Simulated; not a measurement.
# Al2W: one candidate of a structure search, part 2 of 2

Where does this trial cell of Al2W go when cell and atoms are let free?

DFT PBE, scalar-relativistic, plane waves, PAW.

**4. Relaxation on the finer mesh**

The end of the coarse run is made exact in the group found at a tolerance of 0.06 Å and reduced to its primitive cell.

File input.yaml:

```yaml
crystal:
  lattice:
    - [0.0, 4.4932619867, 4.4932619867]
    - [4.4932619867, 0.0, 4.4932619867]
    - [4.4932619867, 4.4932619867, 0.0]
  atoms:
    - { symbol: Al, position: [0.849155345, 0.452533965, 0.849155345] }
    - { symbol: Al, position: [0.849155345, 0.849155345, 0.849155345] }
    - { symbol: Al, position: [0.452533965, 0.849155345, 0.849155345] }
    - { symbol: Al, position: [0.849155345, 0.849155345, 0.452533965] }
    - { symbol: W, position: [0.0, 0.0, 0.0] }
    - { symbol: W, position: [0.5, 0.5, 0.5] }
basis:
  ecutwfc: 420
kpoints:
  mp_grid: { grid: [8, 8, 8] }
hamiltonian:
  xc: pbe
scf:
  occupations: { method: gaussian, width: 0.1 }
output:
  forces: true
  stress: true
  eigenvalues: true
relax:
  adjacent_minimum: "off"
  f_tol: 0.01
  max_steps: 80
  cell: { stress_tol: 0.05 }
```

The run is started by

```
$ dft run input.yaml --threads 1 --pin off --max-ram 2560MiB --backend cpu --events-out ev --progress --plain --runs-dir out
```

Output:

```text
Warning: RAYON_NUM_THREADS=1 ignored (pool sized by the plan → 1); use --threads N
Engine: dft, x86_64-unknown-linux-gnu
Pseudopotentials: kind: paw
Pseudopotential: Al, paw, valence charge 3, recommended cutoff 420 eV (normal), Al.paw
Pseudopotential: W, paw, valence charge 14, recommended cutoff 420 eV (normal), W.paw
Functional definition: PBE
  parameter kappa = 0.804
  parameter beta = 0.06672455060314922
  exchange = pbe_x(kappa = kappa, mu = beta*pi^2/3)
  correlation = pbe_c(beta = beta)
Crystal: 6 atoms, lattice volume = 181.433 Å³
Basis set: ecut = 420 eV, 3527 PW (Γ), exchange–correlation on 90×90×90 points (8 copies of the dense FFT grid, shifted against one another)
Bands: 26, of which v1, the nominal top of the filled ones, is band 20 counted from 1 (19 counted from 0)
Symmetry: 24 space group operations
Space group: F-43m (ITA 216), of the structure as read, at distance tolerance 5.7e-5 Å
k-points: 29 of 512 (time reversal used)
Non-local potential: Al, projectors of the file, l = 0: 2, l = 1: 2, l = 2: 1
Non-local potential: W, projectors of the file, l = 0: 3, l = 1: 2, l = 2: 2, l = 3: 1
PAW form: soft (Blöchl's): semilocal exchange-correlation on the pseudo side does not see the compensation charge
PAW one-centre angular grid: Al, 110 points (default); XC on 64 Gauss nodes
PAW one-centre angular grid: W, 590 points (default); XC on 64 Gauss nodes
Initial density: superposition of atomic densities (neutral atoms: chi_scale 0, normalization atom), corrected by the library's trained network
Initial wavefunctions: pseudopotential atomic-orbital guess
Functional: x = pbe(κ = 0.804, μ = 0.2195149727645171), c = pbe(β = 0.06672455060314922)
SCF iter   1: F=—  HF=-22905.305591 eV  |F-HF|=—  |Δ(HF+E_count)|=         —  Δρ=8.13e-3  dr2=6.54e-2  ethr=1.77e-3  ⟨swp⟩=6.7  Hψ=3577  notcnv=0
preconditioner: auto → LDOS  [metal: Δε(μ)=0.019 eV  Ē_g=3.222 eV  σ=0.100 eV  W_gap=0.11  n_scr=26 (ndim 8)  ℏωp=13.5 eV  f_vac=0.065  D(μ)=10.39/eV (n_scr^D=112)  β→1.0]
SCF iter   2: F=—  HF=-22905.327081 eV  |F-HF|=—  |Δ(HF+E_count)|=   2.15e-2  Δρ=4.75e-3  dr2=1.42e-1  ethr=1.63e-4  ⟨swp⟩=2.3  Hψ=1461  notcnv=0  defer=16
SCF iter   3: F=—  HF=-22905.316717 eV  |F-HF|=—  |Δ(HF+E_count)|=   1.04e-2  Δρ=1.69e-3  dr2=1.40e-2  ethr=1.63e-4  ⟨swp⟩=2.0  Hψ=982  notcnv=0  defer=16
SCF iter   4: F=—  HF=-22905.317083 eV  |F-HF|=—  |Δ(HF+E_count)|=   3.66e-4  Δρ=6.26e-4  dr2=2.71e-3  ethr=3.50e-5  ⟨swp⟩=2.2  Hψ=988  notcnv=0  defer=16
SCF iter   5: F=—  HF=-22905.316688 eV  |F-HF|=—  |Δ(HF+E_count)|=   3.95e-4  Δρ=1.24e-4  dr2=5.85e-5  ethr=6.78e-6  ⟨swp⟩=2.0  Hψ=949  notcnv=0  defer=16
SCF iter   6: F=—  HF=-22905.316781 eV  |F-HF|=—  |Δ(HF+E_count)|=   9.29e-5  Δρ=1.76e-5  dr2=6.97e-7  ethr=1.46e-7  ⟨swp⟩=2.4  Hψ=1141  notcnv=0  defer=14
SCF iter   7: F=—  HF=-22905.316782 eV  |F-HF|=—  |Δ(HF+E_count)|=   2.85e-7  Δρ=9.32e-6  dr2=4.55e-7  ethr=2.50e-10  ⟨swp⟩=8.8  Hψ=3833  notcnv=0
SCF iter   8: F=-22905.316782 eV  HF=-22905.316782 eV  |F-HF|=1.07e-9  |Δ(HF+E_count)|=   7.22e-9  Δρ=1.30e-6  dr2=6.51e-9  ethr=2.50e-10  ⟨swp⟩=3.2  Hψ=2552  notcnv=0
SCF 1 converged in 8 iterations: F = -22905.316782 eV  dr2 = 6.51e-9
relax step   1: F+E_penalty+E_count = -22905.31678170 eV  Δ(F+E_penalty+E_count) = +0.000e0 eV  max|allowed force component| = 2.218e-4 eV/Å  Δτ_max = 0.0000 Å  P = +0.313 GPa  Ω = 181.433 Å³  (8 SCF iters, dr2 threshold 1.00e-7 eV, accepted)
Crystal: 6 atoms, lattice volume = 182.330 Å³
Initial density: handed on by an earlier stage of this run
Initial wavefunctions: those handed on with the density
iter 1 solved again at ethr=7.55e-5 eV; its pass at ethr=3.10e-3 eV (dr2=3.02e-2 eV) is discarded
SCF iter   1: F=—  HF=-22905.318806 eV  |F-HF|=—  |Δ(HF+E_count)|=         —  Δρ=1.96e-3  dr2=3.04e-2  ethr=7.55e-5  ⟨swp⟩=1.0  Hψ=3191  notcnv=0
preconditioner: auto → LDOS  [metal: Δε(μ)=0.012 eV  Ē_g=3.198 eV  σ=0.100 eV  W_gap=0.07  n_scr=26 (ndim 8)  ℏωp=13.5 eV  f_vac=0.066  D(μ)=10.93/eV (n_scr^D=112)  β→1.0]
SCF iter   2: F=—  HF=-22905.317683 eV  |F-HF|=—  |Δ(HF+E_count)|=   1.12e-3  Δρ=6.32e-4  dr2=1.96e-3  ethr=7.55e-5  ⟨swp⟩=1.0  Hψ=754  notcnv=0
SCF iter   3: F=—  HF=-22905.317676 eV  |F-HF|=—  |Δ(HF+E_count)|=   7.78e-6  Δρ=1.63e-4  dr2=1.50e-4  ethr=4.91e-6  ⟨swp⟩=1.0  Hψ=754  notcnv=0
SCF iter   4: F=—  HF=-22905.317756 eV  |F-HF|=—  |Δ(HF+E_count)|=   8.03e-5  Δρ=5.10e-5  dr2=1.61e-5  ethr=3.74e-7  ⟨swp⟩=1.0  Hψ=755  notcnv=0
SCF iter   5: F=—  HF=-22905.317755 eV  |F-HF|=—  |Δ(HF+E_count)|=   1.09e-6  Δρ=1.30e-5  dr2=6.49e-7  ethr=4.03e-8  ⟨swp⟩=2.1  Hψ=909  notcnv=0
SCF iter   6: F=-22905.317755 eV  HF=-22905.317755 eV  |F-HF|=5.55e-8  |Δ(HF+E_count)|=   2.56e-8  Δρ=4.19e-6  dr2=7.66e-8  ethr=6.13e-10  ⟨swp⟩=4.9  Hψ=2448  notcnv=0
SCF 2 converged in 6 iterations: F = -22905.317755 eV  dr2 = 7.66e-8
relax step   2: F+E_penalty+E_count = -22905.31775486 eV  Δ(F+E_penalty+E_count) = -9.732e-4 eV  max|allowed force component| = 1.155e-2 eV/Å  Δτ_max = 0.0004 Å  P = +0.095 GPa  Ω = 182.330 Å³  energy of the carried Pulay correction = -1.522e-4 eV  (6 SCF iters, dr2 threshold 2.45e-7 eV, accepted)
Crystal: 6 atoms, lattice volume = 182.786 Å³
iter 1 solved again at ethr=6.45e-6 eV; its pass at ethr=3.10e-3 eV (dr2=2.58e-3 eV) is discarded
SCF iter   1: F=—  HF=-22905.317875 eV  |F-HF|=—  |Δ(HF+E_count)|=         —  Δρ=5.89e-4  dr2=2.65e-3  ethr=6.45e-6  ⟨swp⟩=1.0  Hψ=3182  notcnv=0
preconditioner: auto → LDOS  [metal: Δε(μ)=0.006 eV  Ē_g=3.195 eV  σ=0.100 eV  W_gap=0.03  n_scr=26 (ndim 8)  ℏωp=13.5 eV  f_vac=0.066  D(μ)=10.78/eV (n_scr^D=112)  β→1.0]
SCF iter   2: F=—  HF=-22905.317776 eV  |F-HF|=—  |Δ(HF+E_count)|=   9.95e-5  Δρ=2.81e-4  dr2=5.05e-4  ethr=6.45e-6  ⟨swp⟩=2.3  Hψ=1045  notcnv=0
SCF iter   3: F=—  HF=-22905.317714 eV  |F-HF|=—  |Δ(HF+E_count)|=   6.15e-5  Δρ=6.70e-5  dr2=1.83e-5  ethr=1.26e-6  ⟨swp⟩=2.0  Hψ=974  notcnv=0
SCF iter   4: F=—  HF=-22905.317795 eV  |F-HF|=—  |Δ(HF+E_count)|=   8.11e-5  Δρ=2.78e-5  dr2=3.17e-6  ethr=4.58e-8  ⟨swp⟩=2.2  Hψ=996  notcnv=0
SCF iter   5: F=—  HF=-22905.317795 eV  |F-HF|=—  |Δ(HF+E_count)|=   2.45e-8  Δρ=5.31e-6  dr2=1.23e-7  ethr=7.93e-9  ⟨swp⟩=1.0  Hψ=754  notcnv=0
SCF iter   6: F=-22905.317795 eV  HF=-22905.317795 eV  |F-HF|=1.82e-9  |Δ(HF+E_count)|=   7.63e-9  Δρ=6.91e-7  dr2=2.39e-9  ethr=5.64e-11  ⟨swp⟩=4.7  Hψ=2529  notcnv=0
SCF 3 converged in 6 iterations: F = -22905.317795 eV  dr2 = 2.39e-9
relax step   3: F+E_penalty+E_count = -22905.31779536 eV  Δ(F+E_penalty+E_count) = -4.049e-5 eV  max|allowed force component| = 1.346e-2 eV/Å  Δτ_max = 0.0014 Å  P = -0.005 GPa  Ω = 182.786 Å³  energy of the carried Pulay correction = -2.292e-4 eV  (6 SCF iters, dr2 threshold 2.25e-8 eV, accepted)
Crystal: 6 atoms, lattice volume = 182.761 Å³
iter 1 solved again at ethr=8.58e-7 eV; its pass at ethr=3.10e-3 eV (dr2=3.43e-4 eV) is discarded
SCF iter   1: F=—  HF=-22905.317775 eV  |F-HF|=—  |Δ(HF+E_count)|=         —  Δρ=2.13e-4  dr2=3.47e-4  ethr=8.58e-7  ⟨swp⟩=1.0  Hψ=3181  notcnv=0
preconditioner: auto → LDOS  [metal: Δε(μ)=0.005 eV  Ē_g=3.198 eV  σ=0.100 eV  W_gap=0.03  n_scr=26 (ndim 8)  ℏωp=13.5 eV  f_vac=0.066  D(μ)=10.74/eV (n_scr^D=112)  β→1.0]
SCF iter   2: F=—  HF=-22905.317763 eV  |F-HF|=—  |Δ(HF+E_count)|=   1.21e-5  Δρ=1.05e-4  dr2=7.07e-5  ethr=8.58e-7  ⟨swp⟩=2.0  Hψ=966  notcnv=0
SCF iter   3: F=—  HF=-22905.317757 eV  |F-HF|=—  |Δ(HF+E_count)|=   6.06e-6  Δρ=1.74e-5  dr2=1.49e-6  ethr=1.77e-7  ⟨swp⟩=2.0  Hψ=979  notcnv=0
SCF iter   4: F=—  HF=-22905.317833 eV  |F-HF|=—  |Δ(HF+E_count)|=   7.58e-5  Δρ=6.89e-6  dr2=2.08e-7  ethr=3.73e-9  ⟨swp⟩=2.0  Hψ=983  notcnv=0
SCF iter   5: F=-22905.317833 eV  HF=-22905.317833 eV  |F-HF|=1.82e-10  |Δ(HF+E_count)|=   4.63e-9  Δρ=9.21e-7  dr2=1.59e-9  ethr=2.83e-11  ⟨swp⟩=4.0  Hψ=2764  notcnv=0
SCF 4 converged in 5 iterations: F = -22905.317833 eV  dr2 = 1.59e-9
relax step   4: F+E_penalty+E_count = -22905.31783293 eV  Δ(F+E_penalty+E_count) = -3.758e-5 eV  max|allowed force component| = 1.031e-3 eV/Å  Δτ_max = 0.0008 Å  P = -0.004 GPa  Ω = 182.761 Å³  energy of the carried Pulay correction = -2.250e-4 eV  (5 SCF iters, dr2 threshold 1.13e-8 eV, accepted)
Initial wavefunctions: pseudopotential atomic-orbital guess (no wavefunctions were taken with the density)
iter 1 solved again at ethr=1.18e-5 eV; its pass at ethr=3.10e-3 eV (dr2=4.72e-3 eV) is discarded
SCF iter   1: F=—  HF=-22905.317807 eV  |F-HF|=—  |Δ(HF+E_count)|=         —  Δρ=3.56e-5  dr2=3.00e-7  ethr=1.18e-5  ⟨swp⟩=2.5  Hψ=5057  notcnv=0
eigensolver tolerance schedule: the retry pair's looser diagonalisation over-reported the residual by 15771.17 of it (diagonalisation noise at an unbounded share of the residual, at the tolerance the schedule requests for it); recorded, not acted on — ethr = c·dr2/N_el stays at c = 1.0e-1
preconditioner: auto → LDOS  [metal: Δε(μ)=0.004 eV  Ē_g=3.198 eV  σ=0.100 eV  W_gap=0.02  n_scr=26 (ndim 8)  ℏωp=13.5 eV  f_vac=0.066  D(μ)=10.72/eV (n_scr^D=112)  β→1.0]
SCF iter   2: F=—  HF=-22905.318074 eV  |F-HF|=—  |Δ(HF+E_count)|=   2.67e-4  Δρ=1.02e-5  dr2=6.08e-7  ethr=7.49e-10  ⟨swp⟩=3.9  Hψ=2014  notcnv=0
SCF iter   3: F=—  HF=-22905.318074 eV  |F-HF|=—  |Δ(HF+E_count)|=   8.67e-8  Δρ=3.21e-6  dr2=2.06e-8  ethr=7.49e-10  ⟨swp⟩=2.0  Hψ=1057  notcnv=0
SCF iter   4: F=—  HF=-22905.318074 eV  |F-HF|=—  |Δ(HF+E_count)|=   7.52e-9  Δρ=1.26e-6  dr2=8.55e-9  ethr=5.15e-11  ⟨swp⟩=2.0  Hψ=927  notcnv=0
SCF iter   5: F=—  HF=-22905.318074 eV  |F-HF|=—  |Δ(HF+E_count)|=  1.35e-10  Δρ=3.25e-7  dr2=6.20e-10  ethr=2.14e-11  ⟨swp⟩=2.0  Hψ=964  notcnv=0
SCF iter   6: F=-22905.318074 eV  HF=-22905.318074 eV  |F-HF|=3.64e-11  |Δ(HF+E_count)|=  3.64e-11  Δρ=1.12e-7  dr2=4.66e-11  ethr=1.00e-12  ⟨swp⟩=4.1  Hψ=2901  notcnv=0
SCF 5 converged in 6 iterations: F = -22905.318074 eV  dr2 = 4.66e-11
relax step   5: F+E_penalty+E_count = -22905.31807355 eV  Δ(F+E_penalty+E_count) = -2.406e-4 eV  max|allowed force component| = 1.021e-3 eV/Å  Δτ_max = 0.0000 Å  P = -0.002 GPa  Ω = 182.761 Å³  stress off target by 2.18e-3 GPa  SCF on the basis re-selected at this cell (its energy is not comparable with the rows above)  (6 SCF iters)
basis re-selected at this cell: Δ(F+E_penalty+E_count) = -2.406e-4 eV, ΔP = +0.002 GPa vs the last step (what re-selecting the basis moved, of the pressure what is left beyond the Pulay correction that the steps carried, after the strain that the cell walked since its last selection, with what the two solves' SCF thresholds leave and, on support functions, any second-order correction that the steps lacked; it is no measure of the basis error at this ecutwfc). This SCF's stress stands 2.18e-3 GPa from its target on what of the cell is left free (relax.cell.stress_tol is 5.00e-2 GPa) and its largest allowed force component is 1.02e-3 eV/Å (relax.f_tol is 1.00e-2 eV/Å): within both
SCF converged after 6 iterations
Free energy (F): -22905.318074 eV
Harris-Foulkes:  -22905.318074 eV  (|F-HF|=3.64e-11)
Internal energy: -22905.264461 eV  (E = F + TS)
E sigma→0 (E₀):  -22905.291267 eV
Entropy (-TS):   -0.053613 eV (-8.935 meV/atom)
Fermi energy:    4.362648 eV
--- Per-component energies (eV) ---
  E_band       = -630.547881
  E_kinetic    = 972.495042
  E_local      = -3306.719605  (includes V_loc(G=0)·N_el)
  E_nonlocal   = 56.990895
  E_hartree    = 1243.072622
  E_xc         = -676.401383
  E_vxc        = -571.186164  (∫ρ·V_xc dr)
  E_paw        = -18997.840854  (= ΣΔE_a)
  E_vpaw       = -268.273433  (= ΣTr[D̂ρ^β])
  E_aug_tail   = -0.000134  (compensation charges beyond the density's cutoff)
  E_ewald      = -2196.861044
  E_smearing   = -0.053613  (= −TS)
  E_closure    = -0.000000  (closes the sum)
  Σ components = -22905.318074   (vs F -22905.318074, Δ=0.00e0)
--- Forces (eV/Å), atoms counted from 1 ---
  atom   1  Al    -0.00102097     0.00102097    -0.00102097
  atom   2  Al     0.00102097     0.00102097     0.00102097
  atom   3  Al     0.00102097    -0.00102097    -0.00102097
  atom   4  Al    -0.00102097    -0.00102097     0.00102097
  atom   5  W      0.00000000    -0.00000000    -0.00000000
  atom   6  W      0.00000000     0.00000000     0.00000000
  max |Σ_I F_I| component: 1.79e-16 eV/Å
--- Stress (GPa, compression-positive) ---
       -0.002178       0.000000       0.000000
        0.000000      -0.002178       0.000000
        0.000000       0.000000      -0.002178
  P = ⅓ Tr σ = -0.0022 GPa (-0.022 kbar)
--- Band table (eV; the first three rows and the last of 29) ---
  k-point 0: bands = ["-70.2155", "-68.3407", "-34.3546", "-34.3546", "-34.3546", "-32.7241", "-32.7241", "-32.7241", "-3.8696", "0.8987", "1.0404", "1.0404", "1.0404", "2.9502", "2.9502", "3.5485", "3.5485", "3.5485", "3.9285", "4.9326", "4.9326", "4.9326", "5.0237", "5.0237", "5.3756", "5.3756"]
  k-point 1: bands = ["-70.2155", "-68.3407", "-34.3546", "-34.3546", "-34.3546", "-32.7242", "-32.7242", "-32.7242", "-3.8301", "0.4093", "1.0373", "1.0373", "1.5202", "2.9878", "2.9878", "3.0859", "3.5207", "3.5207", "4.1576", "4.7163", "4.7163", "5.0816", "5.2195", "5.2195", "5.4203", "5.4203"]
  k-point 2: bands = ["-70.2155", "-68.3407", "-34.3546", "-34.3546", "-34.3546", "-32.7242", "-32.7242", "-32.7242", "-3.7275", "-0.0758", "1.0296", "1.0296", "1.7959", "2.8296", "3.0854", "3.0854", "3.4750", "3.4750", "4.1951", "4.4611", "4.4611", "5.1942", "5.2758", "5.2758", "5.6302", "5.6302"]
  k-point 28: bands = ["-70.2155", "-68.3407", "-34.3546", "-34.3546", "-34.3546", "-32.7242", "-32.7241", "-32.7241", "-3.4463", "-0.6518", "0.3255", "0.9385", "2.6070", "2.8559", "3.1418", "3.2131", "3.7742", "3.7939", "3.9159", "4.2298", "4.5501", "4.6252", "4.9616", "5.0632", "5.3175", "6.0196"]
--- Relaxed structure (4 steps of the walk, 4 accepted, 1 SCFs on fresh bases) ---
  F+E_penalty+E_count = -22905.31807355 eV   max|allowed force component| = 1.021e-3 eV/Å   (the final SCF, on the basis selected at the relaxed cell)
  cell:  # Å, volume = 182.7613 Å³
    - [7.897826650988169e-34, 4.504204440793843, 4.504204440793843]
    - [4.504204440793843, 5.426571215033804e-33, 4.504204440793843]
    - [4.504204440793843, 4.504204440793843, -1.1209818472370297e-33]
  atoms:
    - { symbol: Al, position: [0.8491729006303197, 0.4524812981090409, 0.8491729006303197] }
    - { symbol: Al, position: [0.8491729006303197, 0.8491729006303197, 0.8491729006303197] }
    - { symbol: Al, position: [0.4524812981090409, 0.8491729006303197, 0.8491729006303197] }
    - { symbol: Al, position: [0.8491729006303197, 0.8491729006303197, 0.4524812981090409] }
    - { symbol: W, position: [-2.9659191346764145e-20, 2.1616020812048622e-20, 1.7594435544690998e-20] }
    - { symbol: W, position: [0.5, 0.5, 0.5] }
```

Run time: 18 s. Hardware: 1 thread of AMD EPYC 9R45 (Zen 5), shared host; peak memory 0.52 GiB.

Relaxation path:

```csv
step,energy from step 1 (eV/cell),largest force component (eV/Å),pressure (GPa),volume (Å³)
1,0.0000,0.0002,0.31,181.43
2,-0.0010,0.0115,0.09,182.33
3,-0.0010,0.0135,-0.01,182.79
4,-0.0011,0.0010,0.00,182.76
5,-0.0013,0.0010,0.00,182.76
```

Step 1 is the start. Step 5 repeats the geometry before it on a plane-wave basis chosen anew for that cell, so its energy need not be comparable with the rows above.

Lengths and angles in the start's conventional setting:

|  | before | after | change |
| --- | --- | --- | --- |
| a (Å) | 8.987 | 9.008 | +0.2 % |
| b (Å) | 8.987 | 9.008 | +0.2 % |
| c (Å) | 8.987 | 9.008 | +0.2 % |
| volume (Å³/atom) | 30.24 | 30.46 | +0.7 % |
| shortest distance (Å) | 2.348 | 2.353 | +0.2 % |
| space group (0.01 Å) | F-43m | F-43m | same |

Forces and stress were held to the start's 24 operations: a distortion of lower symmetry was not tested.

**5. A run with other settings**

File input.yaml:

```yaml
crystal:
  lattice:
    - [0.0, 4.5042044408, 4.5042044408]
    - [4.5042044408, 0.0, 4.5042044408]
    - [4.5042044408, 4.5042044408, 0.0]
  atoms:
    - { symbol: Al, position: [0.8491729006, 0.4524812981, 0.8491729006] }
    - { symbol: Al, position: [0.8491729006, 0.8491729006, 0.8491729006] }
    - { symbol: Al, position: [0.4524812981, 0.8491729006, 0.8491729006] }
    - { symbol: Al, position: [0.8491729006, 0.8491729006, 0.4524812981] }
    - { symbol: W, position: [0.0, 0.0, 0.0] }
    - { symbol: W, position: [0.5, 0.5, 0.5] }
basis:
  ecutwfc: 420
kpoints:
  mp_grid: { grid: [8, 8, 8] }
hamiltonian:
  xc: pbe
  hubbard: { sites: [{ species: W, l: d, u_eff: -5.0 }] }
scf:
  occupations: { method: gaussian, width: 0.1 }
  max_iter: 80
output:
  forces: true
  eigenvalues: true
  stress: true
```

The run is started by

```
$ dft run input.yaml --threads 1 --pin off --max-ram 2560MiB --backend cpu --events-out ev --progress --plain --runs-dir out
```

Output, cut to the lines that bear on the results:

```text
Warning: RAYON_NUM_THREADS=1 ignored (pool sized by the plan → 1); use --threads N
Al: projections on atomic orbitals take those of the free atom [Ne] 3s2 3p1, of charge +0.00 (hamiltonian.pseudopotentials.projection_atoms); the dataset's partial waves leave at most 3.3e-8 of an orbital's norm unspanned inside its sphere
W: projections on atomic orbitals take those of the free atom [Kr 4d10 4f14] 5s2 5p6 5d4 6s2, of charge +0.00 (hamiltonian.pseudopotentials.projection_atoms); the dataset's partial waves leave at most 6.5e-5 of an orbital's norm unspanned inside its sphere
[...]
[... 4 set-up lines as earlier in the session ...]
[...]
Crystal: 6 atoms, lattice volume = 182.761 Å³
[...]
SCF iter  21: F=-22917.669163 eV  HF=-22917.669163 eV  |F-HF|=1.85e-8  |Δ(HF+E_count)|=   1.68e-8  Δρ=7.61e-6  dr2=7.58e-8  ethr=2.50e-10  ⟨swp⟩=7.6  Hψ=2858  notcnv=0
[...]
SCF converged after 21 iterations
Free energy (F): -22917.669163 eV
[...]
E sigma→0 (E₀):  -22917.641838 eV
Entropy (-TS):   -0.054649 eV (-9.108 meV/atom)
Fermi energy:    4.381308 eV
[...]
--- Forces (eV/Å), atoms counted from 1 ---
  atom   1  Al     0.06579588    -0.06579588     0.06579588
  atom   2  Al    -0.06579588    -0.06579588    -0.06579588
  atom   3  Al    -0.06579588     0.06579588     0.06579588
  atom   4  Al     0.06579588     0.06579588    -0.06579588
  atom   5  W      0.00000000     0.00000000    -0.00000000
  atom   6  W      0.00000000     0.00000000    -0.00000000
[...]
--- Stress (GPa, compression-positive) ---
        0.443101      -0.000000       0.000000
       -0.000000       0.443101      -0.000000
        0.000000      -0.000000       0.443101
  P = ⅓ Tr σ = 0.4431 GPa (4.431 kbar)
--- Band table (eV; the first three rows and the last of 29) ---
[... band rows left out ...]
[...]
Occupation matrices written to <dir>
```

Wall time 8.9 s (1 thread of AMD EPYC 9R45 (Zen 5), shared host); peak memory 0.56 GiB.

**6. Can this result be trusted?**

The run converged and reported no error. That alone doesn't make the input a sound one.

In the input, hamiltonian.hubbard.sites is [{species: W, l: d, u_eff: -5.0}]. A U of this value distorts the shell's occupations and the levels near the Fermi energy.

To undo it: delete hamiltonian.hubbard.sites.

| run | ending | energy change | pressure (GPa) | gap (eV) | force (eV/Å) | cycles | time |
| --- | --- | --- | --- | --- | --- | --- | --- |
| step 4 | converged | 0 | 0.0 | 0.00 | 0.00 | - | 18 s |
| altered | converged | -2.06 eV/atom (U changed: no physical gain or loss) | 0.4 | 0.00 | 0.11 | 21 | 8.9 s |

Changing the Hubbard U moves the energy by -2.06 eV/atom, and the pressure goes from 0.0 to 0.4 GPa and the largest force goes from 0.00 to 0.11 eV/Å. The U term adds an energy of its own, so the shift says nothing about which run is better.

**7. What came out**

This closing draws on all 2 parts. Changes of volume or cell count from the first structure of part 1.

| quantity | value |
| --- | --- |
| symmetry at the end (tolerance 0.05 Å) | space group F-43m (No. 216) |
| conventional cell | a = 9.008 Å, b = 9.008 Å, c = 9.008 Å, α = 90.00°, β = 90.00°, γ = 90.00° |
| volume | 30.46 Å³/atom |
| energy over the elements | +2.40 eV/atom |
| gap on the mesh | none (metal) |

**Reading.** The space group F-43m (No. 216) is kept, and the volume per atom grows by 73.8 % from the first guess. The formation energy is positive, so the separate elements lie lower. No finished test with a distortion of lower symmetry is shown, so the end may be a saddle point. The runs treat W without spin-orbit coupling. Where forces pass 15 eV/Å atoms stand far too close, the PAW spheres overlap strongly and those numbers are rough.
